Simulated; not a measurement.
# TaAl2N3: the cost of one run

Program: an electronic-structure code. Level of theory: DFT PBE, scalar-relativistic, plane waves, PAW. These are calculated values, not measurements.

**1. The starting structure**

The structure is hexagonal, space group P-6m2 (No. 187). The conventional cell has a = 3.139 Å, b = 3.139 Å, c = 9.241 Å, α = 90.00°, β = 90.00°, γ = 120.00°. Ta (site symmetry -6m2) is surrounded by 6 N at 2.38 Å. Al (site symmetry 3m) is surrounded by 6 N at 2.38 Å. N (site symmetry -6m2) is surrounded by 6 Al at 2.38 Å. N (site symmetry 3m) has 3 Al at 2.38 Å and 3 Ta at 2.38 Å as nearest neighbours.

Structure file:

```cif
data_structure
_symmetry_space_group_name_H-M 'P-6m2'
_symmetry_Int_Tables_number 187
_cell_length_a 3.1390
_cell_length_b 3.1390
_cell_length_c 9.2407
_cell_angle_alpha 90.000
_cell_angle_beta 90.000
_cell_angle_gamma 120.000
_cell_volume 78.85
loop_
_atom_site_label
_atom_site_type_symbol
_atom_site_symmetry_multiplicity
_atom_site_Wyckoff_symbol
_atom_site_fract_x
_atom_site_fract_y
_atom_site_fract_z
_atom_site_occupancy
Ta1 Ta 1 b 0.00000 0.00000 0.50000 1
Al1 Al 2 g 0.00000 0.00000 0.16667 1
N1 N 1 e 0.66667 0.33333 0.00000 1
N2 N 2 i 0.66667 0.33333 0.33333 1
```

The start is an ordering of an alloy on its end members' structure types: elements ordered on the sites of the TaN type, Ta/Al on Ta (P-6m2, No. 187).

**2. The guess as it stands, on a coarse mesh**

input.yaml

```yaml
crystal:
  lattice:
    - [3.1389867, 0.0, 0.0]
    - [-1.56949335, 2.71844222, 0.0]
    - [0.0, 0.0, 9.24067238]
  atoms:
    - { symbol: Ta, position: [0.33333333, 0.66666667, 0.5] }
    - { symbol: Al, position: [0.33333333, 0.66666667, 0.16666667] }
    - { symbol: Al, position: [0.33333333, 0.66666667, 0.83333333] }
    - { symbol: "N", position: [0.0, 0.0, 0.0] }
    - { symbol: "N", position: [0.0, 0.0, 0.33333333] }
    - { symbol: "N", position: [0.0, 0.0, 0.66666667] }
basis:
  ecutwfc: 420
kpoints:
  mp_grid: { grid: [6, 6, 2] }
hamiltonian:
  xc: pbe
scf:
  occupations: { method: gaussian, width: 0.1 }
  lower_state_search: "off"
output:
  forces: true
  stress: true
  eigenvalues: true
```

Launch:

```bash
$ dft run input.yaml --threads 1 --pin off --max-ram 2560MiB --backend cpu --events-out ev --progress --plain --runs-dir out
```

**Question.** How long does this run take on 1 thread of Arm Neoverse V1, shared host, and how much memory does it need?

About 2.9 s, with a peak of 0.3 GiB.
